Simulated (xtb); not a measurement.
# TiBrClF2 (SMILES [F][Ti]([F])([Cl])[Br]) at GFN2-xTB

What is the vertical electron affinity of TiBrClF2 at GFN2-xTB? 

The results are computed with xtb 6.7.1.

4 further runs of the same task are left out: 3 that didn't finish, 1 set aside as unsound or not needed.

### Step 1. Starting point

The species is TiBrClF2 (5 atoms), meant as a singlet with charge 0. As SMILES, `[F][Ti]([F])([Cl])[Br]`. Geometry: relaxed at PBE0-D4/def2-TZVP.

Bond lengths: F1–Ti2 1.733 Å, Ti2–F3 1.733 Å, Ti2–Cl4 2.169 Å, Ti2–Br5 2.326 Å. Angles: F1–Ti2–F3 109.2°, F1–Ti2–Cl4 109.6°, F1–Ti2–Br5 109.4°, F3–Ti2–Cl4 109.6°, F3–Ti2–Br5 109.4°, Cl4–Ti2–Br5 109.7°.

### Step 2. Energy and forces at GFN2-xTB

Contents of coord:

```
$coord
     -0.108281306941     -0.556146398477      3.348405720224  f
      0.124343979000     -0.188972612463      0.102234183342  ti
      2.694749453716     -1.895962220837     -0.996074640290  f
     -3.299839758822     -1.562992477678     -1.683557004429  cl
      0.683135994052      4.064800894070     -0.849242920407  br
$end
```

Run with:

```sh
$ xtb coord --json --grad --gfn 2 > xtb.out
```

Output, shortened:

```text
* xtb version 6.7.1
[...]
          :  # basis functions                  38          :
[...]
          :  # electrons                        32          :
[...]
          :  Hamiltonian                  GFN2-xTB          :
[...]
          :  net charge                          0          :
          :  unpaired electrons                  0          :
[...]
   *** convergence criteria satisfied after 15 iterations ***
[...]
         ::                     SUMMARY                     ::
         :::::::::::::::::::::::::::::::::::::::::::::::::::::
         :: total energy             -20.029778758188 Eh    ::
         :: gradient norm              0.031279479555 Eh/a0 ::
         :: HOMO-LUMO gap              2.927944809257 eV    ::
         ::.................................................::
         :: SCC energy               -20.069289607716 Eh    ::
         :: -> isotropic ES            0.074869188113 Eh    ::
         :: -> anisotropic ES         -0.007767979815 Eh    ::
         :: -> anisotropic XC         -0.013244560305 Eh    ::
         :: -> dispersion             -0.003649088381 Eh    ::
         :: repulsion energy           0.039510849528 Eh    ::
         :: add. restraining           0.000000000000 Eh    ::
         :: total charge               0.000000000000 e     ::
         :::::::::::::::::::::::::::::::::::::::::::::::::::::
[...]
        16        2.0000           -0.4654902             -12.6666 (HOMO)
        17                         -0.3578902              -9.7387 (LUMO)
[...]
     #   Z          covCN         q      C6AA      α(0)
     1   9          0.664    -0.378    13.268     4.300
     2  22          2.872     1.165   101.349    24.584
     3   9          0.664    -0.378    13.268     4.300
     4  17          0.760    -0.261   107.245    15.841
     5  35          0.785    -0.148   188.703    22.147
[...]
     #   Z sym  total        # sym  WBO       # sym  WBO       # sym  WBO
 ---------------------------------------------------------------------------
     1   9      1.091 --     2      0.987
     2  22      4.415 --     5      1.260     4      1.181     1      0.987
                             3      0.987
     3   9      1.091 --     2      0.987
     4  17      1.304 --     2      1.181
     5  35      1.394 --     2      1.260
 ---------------------------------------------------------------------------
[...]
molecular dipole:
                 x           y           z       tot (Debye)
 q only:       -0.073       0.510      -0.205
   full:       -0.269      -1.014       0.139       2.691
molecular quadrupole (traceless):
[...]
          | TOTAL ENERGY              -20.029778758188 Eh   |
          | GRADIENT NORM               0.031279479555 Eh/α |
          | HOMO-LUMO GAP               2.927944809257 eV   |
           -------------------------------------------------
[...]
```

Standard error:

```text
normal termination of xtb
```

Run time: 0.034 s. Hardware: 1 thread of Arm Neoverse N1, shared host.

### Step 3. The doublet anion: energy and one-electron properties at GFN2-xTB

Contents of input.inp:

```
$chrg -1
$spin 1
$end
```

Contents of coord:

```
$coord angs
    -0.0573000    -0.2943000     1.7719000  F
     0.0658000    -0.1000000     0.0541000  Ti
     1.4260000    -1.0033000    -0.5271000  F
    -1.7462000    -0.8271000    -0.8909000  Cl
     0.3615000     2.1510000    -0.4494000  Br
$end
```

Run with:

```sh
$ xtb -I input.inp --gfn2 --vfukui -- coord | tee xtb.out
```

Output, shortened:

```text
* xtb version 6.7.1
[...]
          :  # basis functions                  38          :
[...]
          :  # electrons                        33          :
[...]
          :  Hamiltonian                  GFN2-xTB          :
[...]
          :  net charge                         -1          :
          :  unpaired electrons                  1          :
[...]
   *** convergence criteria satisfied after 15 iterations ***
[...]
         ::                     SUMMARY                     ::
         :::::::::::::::::::::::::::::::::::::::::::::::::::::
         :: total energy             -20.268726893221 Eh    ::
         :: gradient norm              0.036310158420 Eh/a0 ::
         :: HOMO-LUMO gap              0.028310415992 eV    ::
         ::.................................................::
         :: SCC energy               -20.308237742750 Eh    ::
         :: -> isotropic ES            0.169016149362 Eh    ::
         :: -> anisotropic ES         -0.020548440543 Eh    ::
         :: -> anisotropic XC         -0.023965710623 Eh    ::
         :: -> dispersion             -0.003871410143 Eh    ::
         :: repulsion energy           0.039510849530 Eh    ::
         :: add. restraining           0.000000000000 Eh    ::
         :: total charge              -1.000000000000 e     ::
         :::::::::::::::::::::::::::::::::::::::::::::::::::::
[...]
        17        0.6336           -0.1166244              -3.1735 (HOMO)
        18        0.3664           -0.1155840              -3.1452 (LUMO)
[...]
     #   Z          covCN         q      C6AA      α(0)
     1   9          0.664    -0.466    14.403     4.480
     2  22          2.872     0.784   105.830    25.121
     3   9          0.664    -0.466    14.403     4.480
     4  17          0.760    -0.495   115.377    16.431
     5  35          0.785    -0.357   194.699    22.496
[...]
molecular dipole:
                 x           y           z       tot (Debye)
 q only:        0.284       0.317       0.122
   full:        0.248      -1.316       0.603       3.733
molecular quadrupole (traceless):
[...]
          | TOTAL ENERGY              -20.268726893221 Eh   |
          | GRADIENT NORM               0.036310158420 Eh/α |
          | HOMO-LUMO GAP               0.028310415992 eV   |
           -------------------------------------------------
[...]
```

Standard error:

```text
normal termination of xtb
```

It took 0.05 s on 1 thread of Arm Neoverse N1, shared host.

Atomic charges (e):

| atom | Mulliken |
| --- | --- |
| F1 | -0.466 |
| Ti2 | +0.784 |
| F3 | -0.466 |
| Cl4 | -0.495 |
| Br5 | -0.357 |

### Step 4. Summary of results

Level: GFN2-xTB.

```
                                         quantity          value
                   singlet TiBrClF2: total energy   -20.02978 Eh
                  singlet TiBrClF2: dipole moment         2.69 D
                    singlet TiBrClF2: HOMO energy      -12.67 eV
                    singlet TiBrClF2: LUMO energy       -9.74 eV
                  singlet TiBrClF2: HOMO–LUMO gap        2.93 eV
              singlet TiBrClF2: dispersion energy   -9.58 kJ/mol
       singlet TiBrClF2: largest force on an atom     0.940 eV/Å
 singlet TiBrClF2: mean polarisability (D4 model)     71.2 bohr³
                      doublet anion: total energy   -20.26873 Eh
       doublet anion: HOMO energy (partly filled)       -3.17 eV
                       doublet anion: LUMO energy       -3.15 eV
                 doublet anion: dispersion energy  -10.16 kJ/mol
    doublet anion: mean polarisability (D4 model)     73.0 bohr³
vertical electron affinity (to the doublet anion)       6.502 eV
```

In words: At fixed nuclei the extra electron is bound by 6.50 eV (627 kJ/mol). The largest force (singlet TiBrClF2) is 0.94 eV/Å: the shape isn't a stationary point for this species at this level. A minimal valence basis can't be trusted even for the sign of an electron affinity. No empirical shift is applied, and without it xTB methods put this difference several eV too high. Mulliken charges (singlet TiBrClF2) run from -0.38 on F3 to +1.17 on Ti2.
